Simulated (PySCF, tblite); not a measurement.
# CH3Br: deprotonation, NMR shifts

Aim: compute the deprotonation, NMR shifts of CH3Br (`CBr`).

Computed with tblite 0.8.0 and PySCF 2.14.0 and routines of our own; the level stands in each step. Atoms count from 0.

### 1 The system as given

5 atoms, charge 0, multiplicity 1; geometry from: start built from the parent or by distance geometry.

### 2 Relaxing the molecule with GFN2-xTB

What the job is given:

```
{"job": {"kind": "relax", "xc": "GFN2-xTB", "basis": "xTB"}, "charge": 0, "multiplicity": 1}
C     -0.136500    -0.010400     0.000000
Br     1.761700     0.044500    -0.001000
H     -0.456600    -0.647800    -0.850100
H     -0.586600     1.020600    -0.161500
H     -0.564700    -0.401200     0.978100
```

Started as:

```console
$ OMP_NUM_THREADS=1 python redox_run.py task.json out
```

This one command runs all jobs of the session in turn.

The log of the run:

```text
step      E/eV     max force
  0    -210.65126    2.040
  1    -210.73826    0.711
  2    -210.75666    0.223
  3    -210.75885    0.191
  4    -210.76493    0.127
  5    -210.76536    0.098
  6    -210.76585    0.045
  7    -210.76594    0.037
  8    -210.76599    0.020
  9    -210.76602    0.017
 10    -210.76604    0.008
```

Along the way:

| step | energy from step 0 (eV) | largest force (eV/Å) |
| --- | --- | --- |
| 0 | 0.0000 | 2.0400 |
| 1 | -0.0870 | 0.7113 |
| 2 | -0.1054 | 0.2230 |
| 3 | -0.1076 | 0.1908 |
| 4 | -0.1137 | 0.1271 |
| 5 | -0.1141 | 0.0983 |
| 6 | -0.1146 | 0.0453 |
| 7 | -0.1147 | 0.0371 |
| 8 | -0.1147 | 0.0200 |
| 9 | -0.1148 | 0.0173 |
| 10 | -0.1148 | 0.0081 |

Close pairs (by a distance rule), those that changed most:

| bond | before (Å) | after (Å) | change (Å) |
| --- | --- | --- | --- |
| C0–H4 | 1.137 | 1.085 | -0.052 |
| C0–H3 | 1.137 | 1.085 | -0.051 |
| C0–Br1 | 1.899 | 1.938 | +0.039 |
| C0–H2 | 1.110 | 1.085 | -0.025 |

The final coordinates are the input of the step that follows.

### 3 Harmonic vibrations with GFN2-xTB

What the job is given:

```
{"job": {"kind": "ir", "xc": "GFN2-xTB", "basis": "xTB"}, "charge": 0, "multiplicity": 1}
C     -0.182054    -0.005064    -0.010242
Br     1.754434     0.059496     0.024037
H     -0.482761    -0.650917    -0.828491
H     -0.549950     1.004834    -0.159966
H     -0.522424    -0.402644     0.940291
```

The log of the run:

```text
mode    cm-1     km/mol
  1     582.6     51.98
  2     972.2      1.52
  3     972.5      1.47
  4    1318.9     26.94
  5    1440.4      6.51
  6    1440.8      6.54
  7    3040.9      4.02
  8    3056.3      1.17
  9    3057.8      1.16
ZPE 94.999  H(298)-E 105.636  G(298)-E 32.341 kJ/mol  S 245.83 J/(mol K)
```

Which atoms move in the most intense modes:

| cm⁻¹ | km/mol | atoms |
| --- | --- | --- |
| 583 | 52.0 | C0 73 %, Br1 16 % |
| 972 | 1.5 | H2 44 %, H4 36 %, C0 13 % |
| 972 | 1.5 | H3 51 %, H4 22 %, H2 14 %, C0 13 % |
| 1319 | 26.9 | H3 29 %, H4 29 %, H2 29 %, C0 12 % |
| 1440 | 6.5 | H2 51 %, H3 27 %, H4 16 % |
| 1441 | 6.5 | H4 47 %, H3 36 %, H2 12 % |
| 3041 | 4.0 | H3 37 %, H4 33 %, H2 28 % |
| 3056 | 1.2 | H3 49 %, H4 39 % |

### 4 Optimising the geometry at PBE0-D3(BJ)/ma-def2-SVP

What the job is given:

```
{"job": {"xc": "PBE0", "basis": "ma-def2-SVP", "d3": "d3bj", "grid": 1, "kind": "geom"}, "charge": 0, "multiplicity": 1}
C     -0.182054    -0.005064    -0.010242
Br     1.754434     0.059496     0.024037
H     -0.482761    -0.650917    -0.828491
H     -0.549950     1.004834    -0.159966
H     -0.522424    -0.402644     0.940291
```

The log of the run:

```text
step   0  E = -2613.37942741  max force = 0.008314
step   1  E = -2613.37963767  max force = 0.001467
step   2  E = -2613.37964207  max force = 0.000106
optimisation converged
```

It took 3.6 s on 1 thread of Arm Neoverse V1, shared host.

Along the way:

| step | energy from step 0 (eV) | largest force component (eV/Å) |
| --- | --- | --- |
| 0 | 0.0000 | 0.4275 |
| 1 | -0.0057 | 0.0754 |
| 2 | -0.0058 | 0.0055 |

Distances of close pairs at the start and the end, largest changes first:

| bond | before (Å) | after (Å) | change (Å) |
| --- | --- | --- | --- |
| C0–H2 | 1.085 | 1.095 | +0.010 |
| C0–H4 | 1.085 | 1.095 | +0.010 |
| C0–H3 | 1.085 | 1.095 | +0.010 |
| C0–Br1 | 1.938 | 1.932 | -0.006 |

The final coordinates are the input of the step that follows.

| at the end point | value |
| --- | --- |
| point group (found at 0.08 Å tolerance) | C3v |
| rotational constants (GHz, main isotopes) | 154.5, 9.633, 9.633 |
| dipole moment (D) | 1.97 |

### 5 Harmonic vibrations (CH3Br): PBE0-D3(BJ)/ma-def2-SVP

What the job is given:

```
{"job": {"xc": "PBE0", "basis": "ma-def2-SVP", "d3": "d3bj", "grid": 2, "kind": "hessian"}, "charge": 0, "multiplicity": 1}
C     -0.176803    -0.004242    -0.009686
Br     1.754080     0.052535     0.020121
H     -0.488734    -0.654493    -0.834202
H     -0.548691     1.015060    -0.160338
H     -0.523941    -0.403804     0.949378
```

The log of the run:

```text
coarse grid: 19928 points
cycle   1  E = -2613.3748633944  dE = -1.106e+00  |g| = 1.382e-01  |ddm| = 1.993e+00
cycle   2  E = -2613.3784351511  dE = -3.572e-03  |g| = 6.316e-02  |ddm| = 2.774e-01
cycle   3  E = -2613.3795185361  dE = -1.083e-03  |g| = 2.199e-02  |ddm| = 1.123e-01
cycle   4  E = -2613.3796292153  dE = -1.107e-04  |g| = 7.270e-03  |ddm| = 2.904e-02
cycle   5  E = -2613.3796416036  dE = -1.239e-05  |g| = 1.450e-03  |ddm| = 7.298e-03
cycle   6  E = -2613.3796420628  dE = -4.592e-07  |g| = 2.285e-04  |ddm| = 1.312e-03
final grid: 40400 points
cycle   7  E = -2613.3796295286  dE =  3.229e-10  |g| = 2.300e-04  |ddm| = 8.269e-04
cycle   8  E = -2613.3796295208  dE =  7.796e-09  |g| = 2.762e-04  |ddm| = 4.195e-04
cycle   9  E = -2613.3796295405  dE = -1.973e-08  |g| = 3.605e-05  |ddm| = 2.469e-04
cycle  10  E = -2613.3796295408  dE = -2.169e-10  |g| = 1.104e-06  |ddm| = 3.256e-05
cycle  11  E = -2613.3796295408  dE =  5.002e-12  |g| = 1.610e-07  |ddm| = 1.762e-06
converged SCF energy = -2613.3796295408

mode    cm-1
  1     633.4
  2     961.0
  3     961.1
  4    1322.6
  5    1446.7
  6    1446.7
  7    3096.8
  8    3231.0
  9    3231.1
ZPE 97.677  H(298)-E 108.251  G(298)-E 35.040 kJ/mol  S 245.55 J/(mol K)
```

Wall time 21 s (1 thread of Arm Neoverse V1, shared host); peak memory 0.78 GiB.

Zero-point energy 97.68 kJ/mol (xTB gave 95.00).

### 6 Single point (CH₃Br): wB97X-D3(BJ)/ma-def2-TZVP

Geometry: PBE0-D3(BJ)/ma-def2-SVP.

What the job is given:

```
{"job": {"kind": "sp", "xc": "wB97X", "basis": "ma-def2-TZVP", "d3": "d3bj", "grid": 2}, "charge": 0, "multiplicity": 1}
C     -0.176803    -0.004242    -0.009686
Br     1.754080     0.052535     0.020121
H     -0.488734    -0.654493    -0.834202
H     -0.548691     1.015060    -0.160338
H     -0.523941    -0.403804     0.949378
```

The log of the run:

```text
coarse grid: 19928 points
cycle   1  E = -2614.0018078849  dE = -1.074e+00  |g| = 3.115e-01  |ddm| = 1.517e+00
cycle   2  E = -2614.0128151221  dE = -1.101e-02  |g| = 2.070e-01  |ddm| = 3.378e-01
cycle   3  E = -2614.0209693984  dE = -8.154e-03  |g| = 3.205e-02  |ddm| = 1.258e-01
cycle   4  E = -2614.0212128445  dE = -2.434e-04  |g| = 1.178e-02  |ddm| = 2.577e-02
cycle   5  E = -2614.0212510167  dE = -3.817e-05  |g| = 2.630e-03  |ddm| = 1.184e-02
cycle   6  E = -2614.0212539925  dE = -2.976e-06  |g| = 8.745e-04  |ddm| = 4.441e-03
final grid: 40400 points
cycle   7  E = -2614.0212496939  dE = -2.443e-07  |g| = 6.367e-04  |ddm| = 1.424e-03
cycle   8  E = -2614.0212497371  dE = -4.321e-08  |g| = 5.256e-04  |ddm| = 7.257e-04
cycle   9  E = -2614.0212497636  dE = -2.659e-08  |g| = 4.763e-05  |ddm| = 2.617e-04
cycle  10  E = -2614.0212497659  dE = -2.255e-09  |g| = 2.542e-05  |ddm| = 1.482e-04
converged SCF energy = -2614.0212497659
```

Wall time 1.8 s (1 thread of Arm Neoverse V1, shared host).

### 7 Relaxing the molecule with GFN2-xTB

This step treats CH₂Br−, `[CH2-]Br`.

What the job is given:

```
{"job": {"kind": "relax", "xc": "GFN2-xTB", "basis": "xTB"}, "charge": -1, "multiplicity": 1}
C     -0.160600    -0.010400    -0.015000
Br     1.743400     0.061200    -0.002900
H     -0.531200     1.007400    -0.157100
H     -0.526400    -0.389200     0.928800
```

The log of the run:

```text
step      E/eV     max force
  0    -200.42928    2.383
  1    -200.54240    1.674
  2    -200.64027    0.463
  3    -200.64737    0.369
  4    -200.65299    0.132
  5    -200.65370    0.108
  6    -200.65440    0.069
  7    -200.65457    0.027
  8    -200.65459    0.016
  9    -200.65461    0.014
 10    -200.65462    0.012
 11    -200.65463    0.006
```

The steps of the relaxation:

| step | energy from step 0 (eV) | largest force (eV/Å) |
| --- | --- | --- |
| 0 | 0.0000 | 2.3825 |
| 1 | -0.1131 | 1.6743 |
| 2 | -0.2110 | 0.4627 |
| 3 | -0.2181 | 0.3687 |
| 4 | -0.2237 | 0.1323 |
| 5 | -0.2244 | 0.1076 |
| 6 | -0.2251 | 0.0687 |
| 7 | -0.2253 | 0.0266 |
| 8 | -0.2253 | 0.0162 |
| 9 | -0.2253 | 0.0145 |
| 10 | -0.2253 | 0.0122 |
| 11 | -0.2253 | 0.0062 |

Close pairs (by a distance rule), those that changed most:

| bond | before (Å) | after (Å) | change (Å) |
| --- | --- | --- | --- |
| C0–Br1 | 1.905 | 2.048 | +0.143 |
| C0–H3 | 1.081 | 1.126 | +0.046 |
| C0–H2 | 1.092 | 1.126 | +0.034 |

The next job starts from the end point, and lists it.

### 8 Vibrational analysis with GFN2-xTB

What the job is given:

```
{"job": {"kind": "ir", "xc": "GFN2-xTB", "basis": "xTB"}, "charge": -1, "multiplicity": 1}
C     -0.245015    -0.064334    -0.099290
Br     1.795452     0.069848     0.022285
H     -0.525633     1.026022    -0.125809
H     -0.499691    -0.362442     0.956582
```

The log of the run:

```text
mode    cm-1     km/mol
  1     455.3      7.14
  2    1073.4      0.13
  3    1114.2     28.44
  4    1508.7     44.85
  5    2574.3    394.90
  6    2604.5    148.13
ZPE 55.808  H(298)-E 66.552  G(298)-E -9.242 kJ/mol  S 254.22 J/(mol K)
```

The strongest bands and the atoms that carry them (share of the mass-weighted mode):

| cm⁻¹ | km/mol | atoms |
| --- | --- | --- |
| 455 | 7.1 | C0 80 %, Br1 15 % |
| 1073 | 0.1 | H3 48 %, H2 47 % |
| 1114 | 28.4 | H2 43 %, H3 43 %, C0 13 % |
| 1509 | 44.9 | H2 46 %, H3 46 % |
| 2574 | 394.9 | H3 47 %, H2 44 % |
| 2604 | 148.1 | H2 50 %, H3 46 % |

### 9 Geometry optimisation at PBE0-D3(BJ)/ma-def2-SVP

This step treats CH2Br−, `[CH2-]Br`.

What the job is given:

```
{"job": {"xc": "PBE0", "basis": "ma-def2-SVP", "d3": "d3bj", "grid": 1, "kind": "geom"}, "charge": -1, "multiplicity": 1}
C     -0.245015    -0.064334    -0.099290
Br     1.795452     0.069848     0.022285
H     -0.525633     1.026022    -0.125809
H     -0.499691    -0.362442     0.956582
```

The log of the run:

```text
step   0  E = -2612.73852700  max force = 0.009828
step   1  E = -2612.73884094  max force = 0.006076
step   2  E = -2612.73891014  max force = 0.000524
step   3  E = -2612.73891240  max force = 0.000349
optimisation converged
```

It took 3.7 s on 1 thread of Arm Neoverse V1, shared host.

Relaxation path:

| step | energy from step 0 (eV) | largest force component (eV/Å) |
| --- | --- | --- |
| 0 | 0.0000 | 0.5054 |
| 1 | -0.0085 | 0.3124 |
| 2 | -0.0104 | 0.0269 |
| 3 | -0.0105 | 0.0179 |

Distances of close pairs at the start and the end, largest changes first:

| bond | before (Å) | after (Å) | change (Å) |
| --- | --- | --- | --- |
| C0–Br1 | 2.048 | 2.079 | +0.030 |
| C0–H2 | 1.126 | 1.115 | -0.011 |
| C0–H3 | 1.126 | 1.115 | -0.011 |

The final coordinates are the input of the step that follows.

| at the end point | value |
| --- | --- |
| point group (found at 0.08 Å tolerance) | Cs |
| rotational constants (GHz, main isotopes) | 219.7, 9.437, 9.297 |

### 10 Harmonic vibrations (CH₂Br−): PBE0-D3(BJ)/ma-def2-SVP

What the job is given:

```
{"job": {"xc": "PBE0", "basis": "ma-def2-SVP", "d3": "d3bj", "grid": 2, "kind": "hessian"}, "charge": -1, "multiplicity": 1}
C     -0.288869    -0.121271    -0.012468
Br     1.742975    -0.239091     0.409588
H     -0.279728     0.807709    -0.628961
H     -0.648575     0.221726     0.985833
```

The log of the run:

```text
coarse grid: 17456 points
cycle   1  E = -2612.6979251891  dE = -1.208e+00  |g| = 3.161e-01  |ddm| = 1.817e+00
cycle   2  E = -2612.6699109271  dE =  2.801e-02  |g| = 4.555e-01  |ddm| = 1.690e+00
cycle   3  E = -2612.7378132481  dE = -6.790e-02  |g| = 5.742e-02  |ddm| = 9.702e-01
cycle   4  E = -2612.7387654987  dE = -9.523e-04  |g| = 2.617e-02  |ddm| = 1.102e-01
cycle   5  E = -2612.7389097476  dE = -1.442e-04  |g| = 3.534e-03  |ddm| = 3.295e-02
cycle   6  E = -2612.7389122186  dE = -2.471e-06  |g| = 5.743e-04  |ddm| = 7.522e-03
final grid: 35032 points
cycle   7  E = -2612.7389034145  dE = -1.448e-07  |g| = 3.689e-04  |ddm| = 3.673e-03
cycle   8  E = -2612.7389034417  dE = -2.725e-08  |g| = 3.051e-04  |ddm| = 1.339e-03
cycle   9  E = -2612.7389034671  dE = -2.544e-08  |g| = 4.735e-05  |ddm| = 5.935e-04
cycle  10  E = -2612.7389034677  dE = -5.093e-10  |g| = 1.056e-05  |ddm| = 8.653e-05
cycle  11  E = -2612.7389034677  dE = -8.640e-11  |g| = 9.411e-06  |ddm| = 7.290e-05
converged SCF energy = -2612.7389034677

mode    cm-1
  1     405.5
  2     982.1
  3     998.2
  4    1356.2
  5    2923.5
  6    3011.9
ZPE 57.884  H(298)-E 68.823  G(298)-E -7.318 kJ/mol  S 255.38 J/(mol K)
```


Zero-point energy 57.88 kJ/mol (xTB gave 55.81).

[end of part 1 of 2]
